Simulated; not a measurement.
# K3CaMn: a trial structure relaxed, part 3 of 3

Where does K3CaMn go from the start given, cubic perovskite type (Pm-3m, No. 221)?

DFT PBE, scalar-relativistic, plane waves, PAW. The steps go on from the part before.

### Step 5. Variant: mp_grid.shift [0.5, 0.5, 0.5], occupations.method fermi_dirac, occupations.width 0.2

The input, input.yaml:

```yaml
crystal:
  lattice:
    - [6.6732417402, 0.0, 0.0]
    - [0.0, 6.6732417402, 0.0]
    - [0.0, 0.0, 6.6732417402]
  atoms:
    - { symbol: K, position: [0.0, 0.5, 0.5] }
    - { symbol: K, position: [0.5, 0.0, 0.5] }
    - { symbol: K, position: [0.5, 0.5, 0.0] }
    - { symbol: Ca, position: [0.0, 0.0, 0.0] }
    - { symbol: Mn, position: [0.5, 0.5, 0.5], spin: 4.91 }
basis:
  ecutwfc: 420
kpoints:
  mp_grid: { grid: [6, 6, 6], shift: [0.5, 0.5, 0.5] }
hamiltonian:
  xc: pbe
scf:
  occupations: { method: fermi_dirac, width: 0.2 }
output:
  forces: true
  eigenvalues: true
  stress: true
magnetization:
  spin_polarized: true
relax:
  adjacent_minimum: "off"
  f_tol: 0.01
  max_steps: 80
  cell: { stress_tol: 0.05 }
```

Started as:

```
dft run input.yaml --threads 1 --pin off --max-ram 2560MiB --backend cpu --events-out ev --progress --plain --runs-dir out
```

Log:

```text
Warning: RAYON_NUM_THREADS=1 ignored (pool sized by the plan → 1); use --threads N
The last accepted step is kept in <dir> (removed where the run ends without a failure and the disk answers)
band count auto-derived: 38 (N_el = 52.0; filled up to band 26; 35 by the electrons, moments and atoms)
Engine: dft, aarch64-unknown-linux-gnu
Pseudopotentials: kind: paw
Pseudopotential: K, paw, valence charge 9, recommended cutoff 420 eV (normal), K.paw
Pseudopotential: Ca, paw, valence charge 10, recommended cutoff 420 eV (normal), Ca.paw
Pseudopotential: Mn, paw, valence charge 15, recommended cutoff 420 eV (normal), Mn.paw
Functional definition: PBE
  parameter kappa = 0.804
  parameter beta = 0.06672455060314922
  exchange = pbe_x(kappa = kappa, mu = beta*pi^2/3)
  correlation = pbe_c(beta = beta)
Crystal: 5 atoms, lattice volume = 297.174 Å³
Basis set: ecut = 420 eV, 5743 PW (Γ), exchange–correlation on 90×90×90 points (8 copies of the dense FFT grid, shifted against one another)
Bands: 38, of which v1, the nominal top of the filled ones, is band 26 counted from 1 (25 counted from 0)
Symmetry: 48 space group operations
Space group: Pm-3m (ITA 221), of the structure as read, at distance tolerance 6.7e-5 Å
Magnetic group: BNS 221.92 (UNI 1594), of the structure as read, at distance tolerance 6.7e-5 Å
k-points: 10 of 216
Non-local potential: K, projectors of the file, l = 0: 3, l = 1: 2, l = 2: 2
Non-local potential: Ca, projectors of the file, l = 0: 3, l = 1: 2, l = 2: 2
Non-local potential: Mn, projectors of the file, l = 0: 3, l = 1: 2, l = 2: 3, l = 3: 1
PAW form: soft (Blöchl's): semilocal exchange-correlation on the pseudo side does not see the compensation charge
PAW one-centre angular grid: K, 110 points (default); XC on 64 Gauss nodes
PAW one-centre angular grid: Ca, 110 points (default); XC on 64 Gauss nodes
PAW one-centre angular grid: Mn, 590 points (default); XC on 64 Gauss nodes
Initial density: superposition of atomic densities (chi_scale 0.1, normalization cell, long waves kept (reshape's long-wave potential 0.01 eV rms))
Starting moments: Σ|m| = 4.91 μB on 1 of 5 sites
Initial wavefunctions: pseudopotential atomic-orbital guess
Functional: x = pbe(κ = 0.804, μ = 0.2195149727645171), c = pbe(β = 0.06672455060314922)
iter 1 solved again at ethr=2.27e-3 eV; its pass at ethr=3.10e-3 eV (dr2=1.18e0 eV) is discarded
SCF iter   1: F=—  HF=-10325.756672 eV  |F-HF|=—  |Δ(HF+E_count)|=         —  Δρ=1.08e-2 (↑1.08e-2 ↓4.90e-3)  dr2=1.20e0  dr2_m=4.50e-2  M=4.977 μB ∫|m|=5.070 μB  β_m=0.30  ethr=2.27e-3  ⟨swp⟩=1.0  Hψ=4909  notcnv=0
Mixer restart at iter 1: flushing history
preconditioner: auto → Kerker (q_TF=auto, 2.040 Å⁻¹)  [metal: Δε(μ)=0.038 eV  Ē_g=3.156 eV  σ=0.200 eV  W_gap=0.05  n_scr=32 (ndim 8)  ℏωp=7.5 eV  f_vac=0.000  D(μ)=5.54/eV (n_scr^D=26)]
spin=Collinear: Kerker preconditioning applied to the charge; magnetization (m = ρ↑ − ρ↓) channel mixes plain (no charge-response kernel on spin).
SCF iter   2: F=—  HF=-10325.528275 eV  |F-HF|=—  |Δ(HF+E_count)|=   2.28e-1  Δρ=3.92e-3 (↑3.92e-3 ↓3.86e-3)  dr2=1.38e-1  dr2_m=2.11e-2  M=4.851 μB ∫|m|=4.983 μB  β_m=0.35  ethr=2.27e-3  ⟨swp⟩=2.0  Hψ=991  notcnv=0
SCF iter   3: F=—  HF=-10325.575308 eV  |F-HF|=—  |Δ(HF+E_count)|=         —  Δρ=7.00e-3 (↑2.49e-3 ↓7.00e-3)  dr2=7.35e-2  dr2_m=5.27e-2  M=4.690 μB ∫|m|=4.829 μB  β_m=0.35  ethr=2.65e-4  ⟨swp⟩=1.8  Hψ=1032  notcnv=0
Mixer restart at iter 3: flushing history
SCF iter   4: F=—  HF=-10325.660711 eV  |F-HF|=—  |Δ(HF+E_count)|=   8.54e-2  Δρ=5.47e-3 (↑2.98e-3 ↓5.47e-3)  dr2=3.75e-2  dr2_m=4.65e-2  M=4.641 μB ∫|m|=4.797 μB  β_m=0.68  ethr=1.41e-4  ⟨swp⟩=2.0  Hψ=1066  notcnv=0
SCF iter   5: F=—  HF=-10325.752238 eV  |F-HF|=—  |Δ(HF+E_count)|=   9.15e-2  Δρ=4.03e-3 (↑3.56e-4 ↓4.03e-3)  dr2=9.47e-2  dr2_m=1.05e-2  M=4.470 μB ∫|m|=4.673 μB  β_m=0.81  ethr=7.21e-5  ⟨swp⟩=2.0  Hψ=959  notcnv=0
SCF iter   6: F=—  HF=-10325.724047 eV  |F-HF|=—  |Δ(HF+E_count)|=   2.82e-2  Δρ=3.39e-3 (↑1.69e-3 ↓3.39e-3)  dr2=5.79e-2  dr2_m=2.59e-3  M=4.412 μB ∫|m|=4.684 μB  β_m=0.71  ethr=7.21e-5  ⟨swp⟩=2.5  Hψ=1590  notcnv=0
SCF iter   7: F=—  HF=-10325.748963 eV  |F-HF|=—  |Δ(HF+E_count)|=   2.49e-2  Δρ=1.84e-3 (↑6.59e-4 ↓1.84e-3)  dr2=1.51e-2  dr2_m=1.17e-3  M=4.441 μB ∫|m|=4.704 μB  β_m=0.85  ethr=7.21e-5  ⟨swp⟩=1.9  Hψ=961  notcnv=0
SCF iter   8: F=—  HF=-10325.754881 eV  |F-HF|=—  |Δ(HF+E_count)|=   5.92e-3  Δρ=2.21e-4 (↑6.82e-5 ↓2.21e-4)  dr2=1.87e-4  dr2_m=2.56e-5  M=4.454 μB ∫|m|=4.713 μB  β_m=0.93  ethr=2.91e-5  ⟨swp⟩=2.0  Hψ=1112  notcnv=0
SCF iter   9: F=—  HF=-10325.755021 eV  |F-HF|=—  |Δ(HF+E_count)|=   1.40e-4  Δρ=5.66e-5 (↑2.95e-5 ↓5.66e-5)  dr2=5.83e-5  dr2_m=1.11e-6  M=4.451 μB ∫|m|=4.717 μB  β_m=0.92  ethr=3.61e-7  ⟨swp⟩=2.0  Hψ=1501  notcnv=0
SCF iter  10: F=—  HF=-10325.755033 eV  |F-HF|=—  |Δ(HF+E_count)|=   1.26e-5  Δρ=1.86e-5 (↑7.22e-6 ↓1.86e-5)  dr2=2.96e-6  dr2_m=1.33e-7  M=4.449 μB ∫|m|=4.721 μB  β_m=0.96  ethr=1.12e-7  ⟨swp⟩=2.0  Hψ=908  notcnv=0
SCF iter  11: F=—  HF=-10325.755034 eV  |F-HF|=—  |Δ(HF+E_count)|=   5.29e-7  Δρ=5.46e-6 (↑5.46e-6 ↓2.78e-6)  dr2=3.03e-7  dr2_m=1.83e-8  M=4.448 μB ∫|m|=4.721 μB  β_m=0.98  ethr=5.69e-9  ⟨swp⟩=2.0  Hψ=951  notcnv=0
SCF iter  12: F=—  HF=-10325.755034 eV  |F-HF|=—  |Δ(HF+E_count)|=   3.38e-8  Δρ=1.08e-6 (↑1.08e-6 ↓9.59e-7)  dr2=1.52e-8  dr2_m=1.37e-9  M=4.447 μB ∫|m|=4.721 μB  β_m=0.99  ethr=5.83e-10  ⟨swp⟩=2.0  Hψ=1093  notcnv=0
SCF iter  13: F=-10325.755034 eV  HF=-10325.755034 eV  |F-HF|=3.91e-8  |Δ(HF+E_count)|=   9.12e-9  Δρ=2.94e-6 (↑3.67e-7 ↓2.94e-6)  dr2=4.69e-8  dr2_m=5.37e-9  M=4.447 μB ∫|m|=4.721 μB  ethr=2.93e-11  ⟨swp⟩=2.1  Hψ=2157  notcnv=0
SCF 1 converged in 13 iterations: F = -10325.755034 eV  dr2 = 4.69e-8
relax step   1: F+E_penalty+E_count = -10325.75503376 eV  Δ(F+E_penalty+E_count) = +0.000e0 eV  max|allowed force component| = 3.591e-28 eV/Å  Δτ_max = 0.0000 Å  P = +0.207 GPa  Ω = 297.174 Å³  (13 SCF iters, dr2 threshold 1.00e-7 eV, accepted)
[... 14 lines left out ...]
relax step   2: F+E_penalty+E_count = -10325.75718671 eV  Δ(F+E_penalty+E_count) = -2.153e-3 eV  max|allowed force component| = 8.351e-29 eV/Å  Δτ_max = 0.0000 Å  P = +0.171 GPa  Ω = 299.047 Å³  energy of the carried Pulay correction = -5.952e-5 eV  (6 SCF iters, dr2 threshold 1.07e-7 eV, accepted)
[... 14 lines left out ...]
relax step   3: F+E_penalty+E_count = -10325.76200333 eV  Δ(F+E_penalty+E_count) = -4.817e-3 eV  max|allowed force component| = 1.817e-29 eV/Å  Δτ_max = 0.0000 Å  P = +0.008 GPa  Ω = 308.348 Å³  energy of the carried Pulay correction = -3.496e-4 eV  (8 SCF iters, dr2 threshold 7.35e-8 eV, accepted)
[... 17 lines left out ...]
relax step   4: F+E_penalty+E_count = -10325.76233830 eV  Δ(F+E_penalty+E_count) = -3.350e-4 eV  max|allowed force component| = 2.119e-29 eV/Å  Δτ_max = 0.0000 Å  P = +0.008 GPa  Ω = 308.348 Å³  stress off target by 8.07e-3 GPa  SCF on the basis re-selected at this cell (its energy is not comparable with the rows above)  (10 SCF iters)
basis re-selected at this cell: Δ(F+E_penalty+E_count) = -3.350e-4 eV, ΔP = -0.000 GPa vs the last step (what re-selecting the basis moved, of the pressure what is left beyond the Pulay correction that the steps carried, after the strain that the cell walked since its last selection, with what the two solves' SCF thresholds leave and, on support functions, any second-order correction that the steps lacked; it is no measure of the basis error at this ecutwfc). The dense FFT grid was sized anew with the basis: this SCF ran on 48×48×48 points, the steps before it on 45×45×45, so part of this shift can come from that change (see relax.cell in the input reference). This SCF's stress stands 8.07e-3 GPa from its target on what of the cell is left free (relax.cell.stress_tol is 5.00e-2 GPa) and its largest allowed force component is 2.12e-29 eV/Å (relax.f_tol is 1.00e-2 eV/Å): within both
SCF converged after 10 iterations
Magnetization: 4.4846 μB (28.2423 up, 23.7577 down)
Absolute magnetization: 4.7300 μB (∫|ρ↑−ρ↓|, with the PAW one-centre terms)
Spin contamination: 0.4103 ħ² per cell (⟨S²⟩ above its minimum at these occupations)
Per-site moments (μB) at R_I (Å): [(0.003540206453811716, 1.393395689531075), (0.003540206453810116, 1.393395689531075), (0.003540206453810487, 1.393395689531075), (-0.02583199756822018, 1.9705590818870566), (4.3872112359639, 1.393395689531075)]
Free energy (F): -10325.762338 eV
Harris-Foulkes:  -10325.762338 eV  (|F-HF|=1.82e-12)
Internal energy: -10324.870080 eV  (E = F + TS)
E sigma→0 (E₀):  -10325.316209 eV
Entropy (-TS):   -0.892258 eV (-178.452 meV/atom)
Fermi energy:    2.254051 eV
--- Per-component energies (eV) ---
  E_band       = -1049.487843
  E_kinetic    = 1328.625604
  E_local      = -6843.577988  (includes V_loc(G=0)·N_el)
  E_nonlocal   = 356.466657
  E_hartree    = 2683.200468
  E_xc         = -644.976023
  E_vxc        = -796.062323  (∫ρ·V_xc dr)
  E_paw        = -4510.972229  (= ΣΔE_a)
  E_vpaw       = -461.340661  (= ΣTr[D̂ρ^β])
  E_aug_tail   = -0.000025  (compensation charges beyond the density's cutoff)
  E_ewald      = -2693.636544
  E_smearing   = -0.892258  (= −TS)
  E_closure    = -0.000000  (closes the sum)
  Σ components = -10325.762338   (vs F -10325.762338, Δ=0.00e0)
--- Forces (eV/Å), atoms counted from 1 ---
  atom   1  K      0.00000000    -0.00000000    -0.00000000
  atom   2  K      0.00000000     0.00000000     0.00000000
  atom   3  K     -0.00000000    -0.00000000     0.00000000
  atom   4  Ca    -0.00000000     0.00000000     0.00000000
  atom   5  Mn     0.00000000    -0.00000000    -0.00000000
  max |Σ_I F_I| component: 3.15e-29 eV/Å
--- Stress (GPa, compression-positive) ---
        0.008072      -0.000000       0.000000
       -0.000000       0.008072      -0.000000
        0.000000      -0.000000       0.008072
  P = ⅓ Tr σ = 0.0081 GPa (0.081 kbar)
--- Band table (eV; the first three rows and the last of 20) ---
  k-point 0 ↑: bands = ["-79.5124", "-48.2790", "-48.2790", "-48.2790", "-41.3464", "-29.2861", "-29.2831", "-29.2831", "-22.2859", "-22.2859", "-22.2859", "-12.8116", "-12.8081", "-12.8081", "-12.7743", "-12.7743", "-12.7725", "-12.7679", "-12.7652", "-12.7652", "-0.9735", "-0.8619", "-0.8619", "-0.7540", "-0.7540", "-0.7540", "0.9840", "2.5934", "2.5934", "3.0007", "3.1467", "3.1467", "3.4648", "3.4648", "3.5058", "4.5298", "4.8916", "4.8916"]
[... 3 lines left out ...]
--- Relaxed structure (3 steps of the walk, 3 accepted, 1 SCFs on fresh bases) ---
  F+E_penalty+E_count = -10325.76233830 eV   max|allowed force component| = 2.119e-29 eV/Å   (the final SCF, on the basis selected at the relaxed cell)
  cell:  # Å, volume = 308.3483 Å³
    - [6.755857888635515, 5.89816045468591e-34, -9.950638046000717e-34]
    - [3.009265538105056e-34, 6.755857888635515, 5.7777898331617076e-34]
    - [-5.135813185032629e-34, 5.7777898331617076e-34, 6.755857888635515]
  atoms:
    - { symbol: K, position: [-2.1284607829953734e-35, 0.5, 0.5] }
    - { symbol: K, position: [0.5, 4.148694745791061e-36, 0.5] }
    - { symbol: K, position: [0.5, 0.5, 1.8037803347015247e-37] }
    - { symbol: Ca, position: [1.2752726895361582e-34, 5.12574242148808e-36, 2.555355469960827e-37] }
    - { symbol: Mn, position: [0.5, 0.5, 0.5] }
```

Run time: 51 s. Hardware: 1 thread of Arm Neoverse V2, shared host; peak memory 0.63 GiB.

| run | ending | energy change | pressure (GPa) | gap (eV) | abs. moment (μB) | force (eV/Å) | cycles | time |
| --- | --- | --- | --- | --- | --- | --- | --- | --- |
| step 4 | converged | 0 | 0.0 | 0.00 | 4.88 | 0.00 | - | 97 s |
| variant | converged | -15.8 meV/atom (σ→0) | 0.0 | 0.00 | 4.73 | 0.00 | 37 | 51 s |

Changing the k-point mesh and smearing moves the energy by -15.8 meV/atom (σ→0 values), and the absolute moment goes from 4.88 to 4.73 μB and the final volume goes from 305.78 to 308.35 Å³. More than one kind of setting changed, and this run alone doesn't tell their shares apart. Cost: 51 s against 97 s. These settings are too coarse to quote as the system's properties.

### Step 6. Results

What follows sums up all 3 parts. Changes of volume or cell count from the first structure of part 1.

Formation energies count from the elements, computed with the same settings in runs not shown here.

```
                          quantity                                                                      value
                              cell  a = 6.737 Å, b = 6.737 Å, c = 6.737 Å, α = 90.00°, β = 90.00°, γ = 90.00°
                       space group                                                            Pm-3m (No. 221)
                            volume                                                              61.16 Å³/atom
                   gap on the mesh                                                               none (metal)
formation energy from the elements                                                             +0.767 eV/atom
                    largest moment                                                                    4.50 μB
```

In words: The space group stayed Pm-3m, and from the first guess the volume went from 28.66 to 61.16 Å³/atom. The formation energy of +0.77 eV/atom is positive, so the elements lie lower than this structure; another structure of the compound can lie lower.
